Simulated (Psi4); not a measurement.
# BGeNH6 (SMILES B[NH][GeH3]): MP2/6-31G(d) (spherical functions)

What is the energy change on altering one bond length of BGeNH6 at MP2/6-31G* (spherical functions)? 

The calculation is run with Psi4 1.11.

1 further run of the same task is left out (set aside as unsound or not needed).

## 1. The system as given

The species is BGeNH6 (9 atoms), meant as a singlet with charge 0. As SMILES, `B[NH][GeH3]`. The shape is that of a PBE0-D4/def2-TZVP optimisation.

Bond lengths: B1–N2 1.392 Å, N2–Ge3 1.854 Å, B1–H4 1.199 Å, B1–H5 1.199 Å, N2–H6 1.010 Å, Ge3–H7 1.538 Å, Ge3–H8 1.530 Å, Ge3–H9 1.538 Å. Some angles: B1–N2–Ge3 126.2°, B1–N2–H6 117.9°, Ge3–N2–H6 115.9°, N2–B1–H4 119.2°, N2–B1–H5 119.6°, N2–Ge3–H7 109.1°, N2–Ge3–H8 106.5°, N2–Ge3–H9 109.1°, H4–B1–H5 121.2°, H7–Ge3–H8 111.5°.

## 2. A single-point energy at MP2/6-31G(d) (spherical functions)

File bgeh6n.py:

```python
import psi4

psi4.set_memory('2200 MB')
psi4.set_num_threads(1)
psi4.core.set_output_file('bgeh6n.out', False)

mol = psi4.geometry("""
0 1
B
N 1 1.391923
Ge 2 1.853587 1 126.22471
H 1 1.199334 2 119.19094 3 -0.01862
H 1 1.199186 4 121.24037 2 179.9922
H 2 1.009785 1 117.87217 5 -0.01467
H 3 1.538344 2 109.09844 6 -59.52297
H 3 1.529696 7 111.48374 2 117.29301
H 3 1.538234 8 111.50349 7 -122.22673
symmetry c1
""")

psi4.set_options({
    'basis': '6-31G*',
    'reference': 'rhf',
    'puream': True,
    'e_convergence': 1e-09,
    'd_convergence': 1e-08,
    'scf_type': 'pk',
    'num_frozen_docc': 11,
    'mp2_type': 'conv',
})

energy_value, wavefunction = psi4.energy('mp2', molecule=mol, return_wfn=True)
print(f'mp2 energy: {energy_value:.10f} Eh')
```

Run with:

```
$ python bgeh6n.py
```

bgeh6n.out:

```text
[...]
  Running in c1 symmetry.
[...]
  Nuclear repulsion =  177.534477274152778
[...]
  Multiplicity = 1
[...]
  Nalpha       = 25
  Nbeta        = 25
[...]
    Number of basis functions: 72
[...]
   @RHF iter   1: -2156.62203578197295   -3.45539e+00   3.20702e-02 ADIIS/DIIS
[...]
   @RHF iter  12: -2157.72379793551409   -3.18323e-12   4.22707e-09 DIIS
[...]
    Orbital Energies [Eh]
    ---------------------
    Doubly Occupied:
       1A   -405.257221     2A    -52.193061     3A    -46.283255
       4A    -46.283158     5A    -46.283080     6A    -15.550588
       7A     -7.578224     8A     -7.220804     9A     -5.195798
      10A     -5.195079    11A     -5.194760    12A     -1.650770
      13A     -1.648212    14A     -1.647902    15A     -1.644095
      16A     -1.643625    17A     -1.136678    18A     -0.743835
      19A     -0.703694    20A     -0.587695    21A     -0.523735
      22A     -0.498774    23A     -0.478145    24A     -0.442135
      25A     -0.413351
[...]
  @RHF Final Energy: -2157.72379793551409
   => Energetics <=
    Nuclear Repulsion Energy =            177.5344772741527777
    One-Electron Energy =               -3358.5211997965197952
    Two-Electron Energy =                1023.2629245868524777
    Total Energy =                      -2157.7237979355145399
[...]
 Multipole Moments:
 ------------------------------------------------------------------------------------
     Multipole            Electronic (a.u.)      Nuclear  (a.u.)        Total (a.u.)
 ------------------------------------------------------------------------------------
 L = 1.  Multiply by 2.5417464519 to convert [e a0] to [Debye]
 Dipole X            :         -0.0008746            0.0006512           -0.0002234
 Dipole Y            :         -4.3579196            4.3892256            0.0313060
 Dipole Z            :          5.9931037           -5.3559039            0.6371998
 Magnitude           :                                                    0.6379684
[...]
	SCS-MP2 Total Energy (a.u.)        : -2158.19251788462134
	SOS-MP2 Total Energy (a.u.)        : -2158.18395908325601
	SCSN-MP2 Total Energy (a.u.)       : -2157.95588462673004
[...]
	SOS-PI-MP2 Total Energy (a.u.)     : -2158.21935609462071
[...]
	MP2 Total Energy (a.u.)            : -2158.20963548735290
[...]
```

The script printed:

```text
mp2 energy: -2158.2096354874 Eh
```

Run time: 4.5 s. Hardware: 1 thread of AMD EPYC 7R43 (Zen 3), shared host; peak memory 0.29 GiB.

## 3. The distorted shape at the same level

File job.in:

```
memory 2200 MB

molecule m {
  0 1
  B     -1.29719116     0.22815230    -1.71387010
  N      0.31039885     0.33700053     0.36520658
  Ge     1.61147529    -2.40026776     2.12132907
  H     -1.94706797    -1.79423259    -2.50396459
  H     -2.36045690     3.11237893    -3.16491331
  H      0.83423094     2.05910795     0.99864278
  H      4.51485051    -2.31220653     2.00473297
  H      0.57155900    -4.76960638     0.83253585
  H      0.76506696    -2.23888515     4.89752572
  units bohr
  symmetry c1
  no_reorient
  no_com
}

set basis 6-31G*
set puream true
set e_convergence 1e-09
set d_convergence 1e-08
set scf_type pk
set num_frozen_docc 11
set mp2_type conv

energy_value, wavefunction = energy('mp2', return_wfn=True)
```

Run with:

```
$ psi4 -n 1 job.in job.out
```

job.out:

```text
[...]
  Running in c1 symmetry.
[...]
  Nuclear repulsion =  175.843522406631990
[...]
  Multiplicity = 1
[...]
  Nalpha       = 25
  Nbeta        = 25
[...]
    Number of basis functions: 72
[...]
   @RHF iter   1: -2156.54486701831456   -3.54996e+00   3.20987e-02 DIIS/ADIIS
[...]
   @RHF iter  12: -2157.65128883803254   -7.27596e-12   4.83985e-09 DIIS
[...]
    Orbital Energies [Eh]
    ---------------------
    Doubly Occupied:
       1A   -405.268684     2A    -52.204518     3A    -46.294739
       4A    -46.294574     5A    -46.294542     6A    -15.567532
       7A     -7.644234     8A     -7.232252     9A     -5.207459
      10A     -5.206423    11A     -5.206060    12A     -1.662540
      13A     -1.659538    14A     -1.659299    15A     -1.655450
      16A     -1.654963    17A     -1.153622    18A     -0.752692
      19A     -0.716796    20A     -0.563393    21A     -0.541345
      22A     -0.509900    23A     -0.487570    24A     -0.427610
      25A     -0.371696
[...]
  @RHF Final Energy: -2157.65128883803254
   => Energetics <=
    Nuclear Repulsion Energy =            175.8435224066319904
    One-Electron Energy =               -3354.5147627764772551
    Two-Electron Energy =                1021.0199515318123531
    Total Energy =                      -2157.6512888380329969
[...]
 Multipole Moments:
 ------------------------------------------------------------------------------------
     Multipole            Electronic (a.u.)      Nuclear  (a.u.)        Total (a.u.)
 ------------------------------------------------------------------------------------
 L = 1.  Multiply by 2.5417464519 to convert [e a0] to [Debye]
 Dipole X            :        -49.0145524           49.6322280            0.6176755
 Dipole Y            :         78.8336532          -79.2522469           -0.4185937
 Dipole Z            :        -64.1231766           64.9341852            0.8110086
 Magnitude           :                                                    1.1020339
[...]
	SCS-MP2 Total Energy (a.u.)        : -2158.12419903525279
	SOS-MP2 Total Energy (a.u.)        : -2158.11609065921039
	SCSN-MP2 Total Energy (a.u.)       : -2157.88288211090594
[...]
	SOS-PI-MP2 Total Energy (a.u.)     : -2158.15184464545473
[...]
	MP2 Total Energy (a.u.)            : -2158.14041578733668
[...]
```

Wall time 4.8 s (1 thread of AMD EPYC 7R43 (Zen 3), shared host); peak memory 0.29 GiB.

## 4. Outcome

At MP2/6-31G* (spherical functions), 11 core orbitals frozen:

| quantity | value |
| --- | --- |
| first shape: total energy | -2158.20964 Eh |
| first shape: HOMO energy (Hartree–Fock orbitals) | -11.25 eV |
| first shape: LUMO energy (Hartree–Fock orbitals) | 3.47 eV |
| first shape: HOMO–LUMO gap (Hartree–Fock orbitals) | 14.72 eV |
| first shape: correlation energy (11 core orbitals frozen) | -485.8 mEh |
| distorted shape: total energy | -2158.14042 Eh |
| distorted shape: HOMO energy (Hartree–Fock orbitals) | -10.11 eV |
| distorted shape: LUMO energy (Hartree–Fock orbitals) | 3.23 eV |
| distorted shape: HOMO–LUMO gap (Hartree–Fock orbitals) | 13.34 eV |
| distorted shape: correlation energy (11 core orbitals frozen) | -489.1 mEh |
| energy change with the B1–H5 bond stretched from 1.199 to 1.799 Å | 1.884 eV |

With the B1–H5 bond stretched from 1.199 to 1.799 Å the energy rises by 1.88 eV (43 kcal/mol). The first shape isn't relaxed at this level, so the change isn't measured from a minimum.
